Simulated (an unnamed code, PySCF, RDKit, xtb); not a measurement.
# ZnHSCl: ranking a sample of isomers, part 2 of 2

Which of a sample of isomers of ZnHSCl is the most stable in the gas at 298.15 K, and what are its properties? The sample is small against all isomers, and the most stable one of this formula need not be in it. One structure proposed beforehand is put among the starts (marked given), to see whether the search confirms or beats it.

xtb, the unnamed code and PySCF; isolated molecules.

## 13. Density, orbitals and dipole (PBE0/def2-TZVPD)

input.yaml

```yaml
basis:
  gaussian: {orbitals: def2-TZVPD}
crystal:
  periodic: [false, false, false]
  atoms:
    - {symbol: Cl, position_ang: [0.436144, -2.548148, 0.828053]}
    - {symbol: S, position_ang: [-0.524826, 1.244618, -0.888347]}
    - {symbol: Zn, position_ang: [-0.033181, -0.675201, -0.012016]}
    - {symbol: H, position_ang: [0.177364, 1.918331, 0.052010]}
hamiltonian: {xc: {name: PBE0}}
output: {forces: true, orbitals: {seedname: orbitals}}
```

Launch:

```console
$ dft run input.yaml --threads 2 --pin off --max-ram 5220MiB --events-out events.jsonl --progress --plain --runs-dir runs
```

Standard output, cut to the lines that bear on the results:

```text
Warning: RAYON_NUM_THREADS=2 ignored (pool sized by the plan → 2); use --threads N
Functional definition: PBE0
  name "PBE0"
[...]
1211 factors; their error is unknown
[...]
mean field -71782.85395133 eV, -2637.9712265453 hartree, gradient 5.6e-5 eV, S^2 0.000000; 0 other end points of the search recorded, 0 dependent functions left out
[...]
reference -71782.85399969 eV, -2637.9712283227 hartree; 32, 32 occupied and 120, 120 virtual orbitals, 1211 factors
Total energy: -71782.85399969 eV, -2637.9712283227 hartree
Atom 0 at     0.436144    -2.548148     0.828053 Å, force    -0.034337     0.121051    -0.059956 eV/Å
Atom 1 at    -0.524826     1.244618    -0.888347 Å, force     0.140993    -0.058748     0.206544 eV/Å
Atom 2 at    -0.033181    -0.675201    -0.012016 Å, force    -0.002543     0.036135    -0.007030 eV/Å
Atom 3 at     0.177364     1.918331     0.052010 Å, force    -0.104114    -0.098438    -0.139558 eV/Å
Dipole moment:     0.024786     0.246541     0.012943 e Å
```

Run time: 7.2 s. Hardware: 2 threads of Arm Neoverse N1, shared host.

## 14. Frequencies after a tight-binding relaxation (GFN2-xTB)

start.xyz

```xyz
4
c006ar
Cl     0.436144    -2.548148     0.828053
S     -0.524826     1.244618    -0.888347
Zn    -0.033181    -0.675201    -0.012016
H      0.177364     1.918331     0.052010
```

Launch:

```console
$ xtb start.xyz --gfn 2 --ohess tight
```

Standard output, cut to the lines that bear on the results:

```text
* xtb version 6.7.1
[...]
          :  # basis functions                  25          :
[...]
          :  # electrons                        16          :
[...]
          :  Hamiltonian                  GFN2-xTB          :
[...]
          :  net charge                          0          :
          :  unpaired electrons                  0          :
[...]
   *** convergence criteria satisfied after 13 iterations ***
[...]
   *** GEOMETRY OPTIMIZATION CONVERGED AFTER 12 ITERATIONS ***
[...]
   *** convergence criteria satisfied after 3 iterations ***
[...]
         ::                     SUMMARY                     ::
         :::::::::::::::::::::::::::::::::::::::::::::::::::::
         :: total energy              -8.899958816207 Eh    ::
         :: gradient norm              0.000081549021 Eh/a0 ::
         :: HOMO-LUMO gap              2.871843849556 eV    ::
         ::.................................................::
         :: SCC energy                -8.914396251502 Eh    ::
         :: -> isotropic ES            0.055740023350 Eh    ::
         :: -> anisotropic ES          0.001034022595 Eh    ::
         :: -> anisotropic XC          0.002393047587 Eh    ::
         :: -> dispersion             -0.002191396387 Eh    ::
         :: repulsion energy           0.014437435296 Eh    ::
         :: add. restraining           0.000000000000 Eh    ::
         :: total charge              -0.000000000000 e     ::
         :::::::::::::::::::::::::::::::::::::::::::::::::::::
[...]
         8        2.0000           -0.4100418             -11.1578 (HOMO)
         9                         -0.3045033              -8.2860 (LUMO)
[...]
     #   Z          covCN         q      C6AA      α(0)
     1  17          0.771    -0.218   105.851    15.738
Molecule has the following symmetry elements: (sigma)
It seems to be the Cs point group
     2  16          1.757    -0.292   153.645    20.864
     3  30          1.605     0.312   121.397    21.523
     4   1          0.923     0.197     1.114     1.651
[...]
          | TOTAL ENERGY               -8.899958816206 Eh   |
          | TOTAL ENTHALPY             -8.884898832494 Eh   |
          | TOTAL FREE ENERGY          -8.921469328035 Eh   |
          | GRADIENT NORM               0.000081608749 Eh/α |
[...]
```

## 15. Electronic excitations (TD-CAM-B3LYP/def2-SVPD)

An in-house driver calls PySCF's response routines at TD-CAM-B3LYP/def2-SVPD; it has no typed input.

Standard output:

```text
coarse grid: 22544 points
cycle   1  E = -2638.0343786110  dE = -2.273e-01  |g| = 5.827e-01  |ddm| = 2.441e+00
cycle   2  E = -2638.0178418876  dE =  1.654e-02  |g| = 7.423e-01  |ddm| = 1.822e+00
cycle   3  E = -2638.1053689006  dE = -8.753e-02  |g| = 4.432e-02  |ddm| = 8.897e-01
cycle   4  E = -2638.1058797046  dE = -5.108e-04  |g| = 1.540e-02  |ddm| = 8.112e-02
cycle   5  E = -2638.1059608726  dE = -8.117e-05  |g| = 2.168e-03  |ddm| = 2.528e-02
cycle   6  E = -2638.1059645746  dE = -3.702e-06  |g| = 7.410e-04  |ddm| = 7.918e-03
final grid: 41904 points
cycle   7  E = -2638.1059493415  dE = -3.498e-07  |g| = 4.016e-04  |ddm| = 1.944e-03
cycle   8  E = -2638.1059493954  dE = -5.385e-08  |g| = 2.606e-04  |ddm| = 1.015e-03
cycle   9  E = -2638.1059494126  dE = -1.722e-08  |g| = 6.132e-05  |ddm| = 3.132e-04
cycle  10  E = -2638.1059494140  dE = -1.452e-09  |g| = 3.631e-05  |ddm| = 1.026e-04
cycle  11  E = -2638.1059494146  dE = -5.157e-10  |g| = 8.142e-06  |ddm| = 9.235e-05
converged SCF energy = -2638.1059494146

Static polarisability (au): isotropic 59.044, principal 47.141 47.989 82.001

Singlet excitations
state   eV       nm        f      main configurations
  1   5.0035    247.8   0.02473   H->L 0.96
  2   5.7940    214.0   0.00052   H->L+1 0.91
  3   6.3753    194.5   0.00816   H->L+2 0.52, H-1->L 0.42
  4   6.4685    191.7   0.04080   H->L+3 0.40, H-2->L 0.35, H->L+4 0.16
  5   6.4725    191.6   0.02432   H-3->L 0.47, H-1->L 0.33, H->L+2 0.15
  6   6.5326    189.8   0.01150   H-2->L 0.59, H->L+3 0.19, H->L+4 0.13
  7   7.1488    173.4   0.24949   H-1->L+1 0.36, H-3->L 0.25, H->L+2 0.15
  8   7.3602    168.5   0.00001   H-2->L+1 0.96

Triplet excitations (Tamm-Dancoff, eV): 4.6233 5.5619 5.8431
```

The roots found:

```tsv
excited state	energy (eV)	strength
1	5.003	0.0247
2	5.794	0.0005
3	6.375	0.0082
4	6.468	0.0408
5	6.473	0.0243
6	6.533	0.0115
7	7.149	0.2495
8	7.360	0.0000
```

## 16. NMR shieldings (GIAO PBE0/pcSseg-1)

An in-house driver calls PySCF's response routines at GIAO PBE0/pcSseg-1; it has no typed input.

Standard output:

```text
coarse grid: 22544 points
cycle   1  E = -2637.5917743651  dE = -2.135e-01  |g| = 1.063e+00  |ddm| = 2.139e+00
cycle   2  E = -2637.3746699063  dE =  2.171e-01  |g| = 1.968e+00  |ddm| = 1.655e+00
cycle   3  E = -2637.7098884129  dE = -3.352e-01  |g| = 7.274e-02  |ddm| = 9.493e-01
cycle   4  E = -2637.7109382671  dE = -1.050e-03  |g| = 4.594e-02  |ddm| = 1.465e-01
cycle   5  E = -2637.7114663022  dE = -5.280e-04  |g| = 4.818e-03  |ddm| = 5.137e-02
cycle   6  E = -2637.7114687086  dE = -2.406e-06  |g| = 1.160e-03  |ddm| = 3.674e-03
final grid: 41904 points
cycle   7  E = -2637.7114877367  dE =  3.477e-08  |g| = 1.528e-03  |ddm| = 2.881e-03
cycle   8  E = -2637.7114872952  dE =  4.415e-07  |g| = 2.817e-03  |ddm| = 3.282e-03
cycle   9  E = -2637.7114881610  dE = -8.658e-07  |g| = 3.666e-04  |ddm| = 1.513e-03
cycle  10  E = -2637.7114881878  dE = -2.677e-08  |g| = 2.758e-05  |ddm| = 3.673e-04
cycle  11  E = -2637.7114881880  dE = -2.019e-10  |g| = 2.539e-06  |ddm| = 3.343e-05
converged SCF energy = -2637.7114881880

GIAO shielding tensors (ppm)
atom      isotropic    diamagn.    paramagn.     s11        s22        s33       span
  0 Cl    1012.653    1147.665    -135.012    932.949    953.432   1151.577    218.627
  1 S      806.934    1056.106    -249.172    753.874    773.552    893.375    139.501
  2 Zn    1648.625    2523.617    -874.992   1216.492   1238.690   2490.692   1274.200
  3 H       31.394      29.205       2.189     22.353     27.578     44.250     21.897
```

Isotropic shieldings (absolute, not shifts):

```tsv
atoms	shielding (ppm)
Cl1	1012.7
S2	806.9
Zn3	1648.6
H4	31.39
```

## 17. The cation at the same geometry (PBE0/def2-TZVPD)

input.yaml

```yaml
crystal:
  periodic: [false, false, false]
  atoms:
    - {symbol: Cl, position_ang: [0.436144, -2.548148, 0.828053]}
    - {symbol: S, position_ang: [-0.524826, 1.244618, -0.888347]}
    - {symbol: Zn, position_ang: [-0.033181, -0.675201, -0.012016]}
    - {symbol: H, position_ang: [0.177364, 1.918331, 0.052010]}
basis:
  gaussian:
    orbitals: def2-TZVPD
total_charge: 1
magnetization:
  spin_polarized: true
  initial_magnetization: 1
hamiltonian:
  xc: pbe0
```

Launch:

```console
$ dft run input.yaml --threads 2 --pin off --max-ram 5220MiB --events-out events.jsonl --progress --plain --runs-dir runs
```

Standard output:

```text
Warning: RAYON_NUM_THREADS=2 ignored (pool sized by the plan → 2); use --threads N
Functional definition: PBE0
  name "PBE0"
  parameter a = 0.25
  parameter kappa = 0.804
  parameter beta = 0.06672455060314922
  exchange = (1 - a)*pbe_x(kappa = kappa, mu = beta*pi^2/3) + a*exact_x
  correlation = pbe_c(beta = beta)
1211 factors; their error is unknown
mean field evaluation 1: about -71768.0539 eV, gradient 3.5e1 eV
mean field evaluation 2: about -71742.3455 eV, gradient 8.3e1 eV
mean field evaluation 4: about -71771.4725 eV, gradient 1.4e1 eV
mean field evaluation 8: about -71772.7058 eV, gradient 3.0e-1 eV
mean field evaluation 16: about -71772.8575 eV, gradient 1.4e-3 eV
mean field evaluation 32: about -71772.7139 eV, gradient 1.4e0 eV
mean field -71772.85747288 eV, -2637.6038627382 hartree, gradient 2.2e-5 eV, S^2 0.757118; 7 other end points of the search recorded, 0 dependent functions left out
reference -71772.85751796 eV, -2637.6038643947 hartree; 32, 31 occupied and 120, 121 virtual orbitals, 1211 factors
Total energy: -71772.85751796 eV, -2637.6038643947 hartree
```

Run time: 23 s. Hardware: 2 threads of Arm Neoverse N1, shared host; peak memory 0.56 GiB.

Difference from the parent: 10.00 eV.

## 18. The anion at the same geometry (PBE0/def2-TZVPD)

Changes to input.yaml since step 17:

```diff
@@ -1 +1,4 @@
+basis:
+  gaussian:
+    orbitals: def2-TZVPD
 crystal:
@@ -7,6 +10,3 @@
     - {symbol: H, position_ang: [0.177364, 1.918331, 0.052010]}
-basis:
-  gaussian:
-    orbitals: def2-TZVPD
-total_charge: 1
+total_charge: -1
 magnetization:
@@ -15,2 +15,4 @@
 hamiltonian:
-  xc: pbe0
+  xc: {name: PBE0}
+scf:
+  lower_state_search: off
```

Launch:

```console
$ dft run input.yaml --threads 2 --pin off --max-ram 5220MiB --events-out events.jsonl --progress --plain --runs-dir runs
```

Standard output, cut to the lines that bear on the results:

```text
Warning: RAYON_NUM_THREADS=2 ignored (pool sized by the plan → 2); use --threads N
Functional definition: PBE0
  name "PBE0"
[...]
1211 factors; their error is unknown
[...]
mean field -71782.76703206 eV, -2637.9680323211 hartree, gradient 3.9e-6 eV, S^2 0.751657; 0 other end points of the search recorded, 0 dependent functions left out
reference -71782.76707038 eV, -2637.9680337293 hartree; 33, 32 occupied and 119, 120 virtual orbitals, 1211 factors
Total energy: -71782.76707038 eV, -2637.9680337293 hartree
Checks for a lower state left out: stability, starts, cluster_reference, orbital_swaps, neighbouring_geometries, increment
```

It took 8.1 s on 2 threads of Arm Neoverse N1, shared host; peak memory 0.48 GiB.

Parent less the species with the added electron: -0.09 eV. The extra electron isn't bound at this geometry, so the number measures the basis, not the molecule.

## 19. The triplet at the same geometry (PBE0/def2-TZVPD)

input.yaml

```yaml
crystal:
  periodic: [false, false, false]
  atoms:
    - {symbol: Cl, position_ang: [0.436144, -2.548148, 0.828053]}
    - {symbol: S, position_ang: [-0.524826, 1.244618, -0.888347]}
    - {symbol: Zn, position_ang: [-0.033181, -0.675201, -0.012016]}
    - {symbol: H, position_ang: [0.177364, 1.918331, 0.052010]}
basis:
  gaussian: {orbitals: def2-TZVPD}
magnetization: {spin_polarized: true, initial_magnetization: 2}
hamiltonian: {xc: pbe0}
```

Launch:

```console
$ dft run input.yaml --threads 2 --pin off --max-ram 5220MiB --events-out events.jsonl --progress --plain --runs-dir runs
```

Standard output:

```text
Warning: RAYON_NUM_THREADS=2 ignored (pool sized by the plan → 2); use --threads N
Functional definition: PBE0
  name "PBE0"
  parameter a = 0.25
  parameter kappa = 0.804
  parameter beta = 0.06672455060314922
  exchange = (1 - a)*pbe_x(kappa = kappa, mu = beta*pi^2/3) + a*exact_x
  correlation = pbe_c(beta = beta)
1211 factors; their error is unknown
mean field evaluation 1: about -71775.9759 eV, gradient 2.6e1 eV
mean field evaluation 2: about -71764.0367 eV, gradient 6.1e1 eV
mean field evaluation 4: about -71777.9179 eV, gradient 2.1e0 eV
mean field evaluation 8: about -71777.9492 eV, gradient 2.3e-1 eV
mean field evaluation 16: about -71778.1012 eV, gradient 4.0e-3 eV
mean field evaluation 32: about -71778.0794 eV, gradient 8.7e-1 eV
mean field -71778.10122750 eV, -2637.7965671662 hartree, gradient 2.3e-5 eV, S^2 2.005985; 7 other end points of the search recorded, 0 dependent functions left out
reference -71778.10126768 eV, -2637.7965686428 hartree; 33, 31 occupied and 119, 121 virtual orbitals, 1211 factors
Total energy: -71778.10126768 eV, -2637.7965686428 hartree
```

Run time: 25 s. Hardware: 2 threads of Arm Neoverse N1, shared host; peak memory 0.54 GiB.

It lies 4.75 eV above the singlet.

## 20. Stability of the closed-shell solution (PBE0/def2-SVP)

run.py

```python
from pyscf import gto, dft

molecule = gto.M(
    atom=[
    ('Cl', (0.436144, -2.548148, 0.828053)),
    ('S', (-0.524826, 1.244618, -0.888347)),
    ('Zn', (-0.033181, -0.675201, -0.012016)),
    ('H', (0.177364, 1.918331, 0.052010)),
],
    max_memory=3720,
    spin=0,
    basis='def2-svp',
    verbose=3,
)

calc0 = dft.RKS(molecule)
calc0.xc = 'pbe0'
calc0 = calc0.density_fit(auxbasis='def2-universal-jkfit')
calc0.max_cycle = 100
calc0.grids.level = 3
calc0.kernel()
if not calc0.converged:
    calc0 = calc0.newton().run(calc0.mo_coeff, calc0.mo_occ)

energy = calc0.e_tot
print('E(%s) = %.9f' % ('PBE0', energy))
mo_i, mo_e, stable_i, stable_e = calc0.stability(internal=True, external=True, return_status=True)
print('stable: internal', stable_i, 'external', stable_e)
```

Launch:

```console
$ OMP_NUM_THREADS=2 python run.py
```

Standard output:

```text
converged SCF energy = -2637.41026791209
E(PBE0) = -2637.410267912
<class 'pyscf.df.df_jk.DFRKS'> wavefunction is stable in the internal stability analysis
<class 'pyscf.df.df_jk.DFRKS'> wavefunction is stable in the real -> complex stability analysis
<class 'pyscf.df.df_jk.DFRKS'> wavefunction is stable in the RHF/RKS -> UHF/UKS stability analysis
stable: internal True external True
```

## 21. Results

What follows sums up all 2 parts.

| quantity | value |
| --- | --- |
| lowest structure found | [SH][Zn][Cl] ‡, singlet, Cs |
| next finalist | [S][ZnH][Cl] ‡, triplet, 79.1 kcal/mol higher in G |
| share at equilibrium, among the finalists | 100.0 % |
| funnel | 5 starts, 2 minima at GFN2-xTB, 3 screening runs, 1 rescued, 3 relaxed, 2 ranked |
| harmonic wavenumbers, lowest and highest (PBE0-D4/def2-SVP) | 92 and 2703 cm⁻¹ |
| rotational constants, same geometry | 9.423, 0.05391, 0.0536 cm⁻¹ |
| dipole moment (PBE0/def2-TZVPD) | 1.19 D |
| HOMO energy (PBE0/def2-TZVPD) | -7.77 eV |
| LUMO energy (PBE0/def2-TZVPD) | -1.46 eV |
| HOMO–LUMO gap (PBE0/def2-TZVPD) | 6.31 eV |
| lowest excitation (TD-CAM-B3LYP/def2-SVPD) | 5.00 eV (f = 0.025) |
| lowest triplet excitation, same level, Tamm-Dancoff | 4.62 eV |
| vertical ionisation energy | 10.00 eV |
| vertical electron affinity | -0.09 eV (unbound: the value depends on the basis) |
| vertical triplet less singlet | +4.75 eV |

What this shows: The lowest structure found is `[SH][Zn][Cl]` ‡. Among the finalists first place is clear (79.1 kcal/mol); structures outside the list aren't covered. r2SCAN-D4/def2-SVP, PBE0-D4/def2-SVP, HF/def2-TZVP and MP2/def2-TZVP already put its bonding pattern lowest among the structures in one piece. The structure proposed beforehand is the winner. Lowest found is not proven lowest: the search is finite, and each finalist counts with one conformer. Only 1 drawn pattern was tried, so whole families of isomers are missing, and the result ranks this sample alone. The lowest isomer need not be the one that is made and kept in a bottle, which depends on barriers.

‡ marks the bonded skeleton alone, with all bonds drawn single: no Lewis structure was assigned that passes a check against the bond lengths.
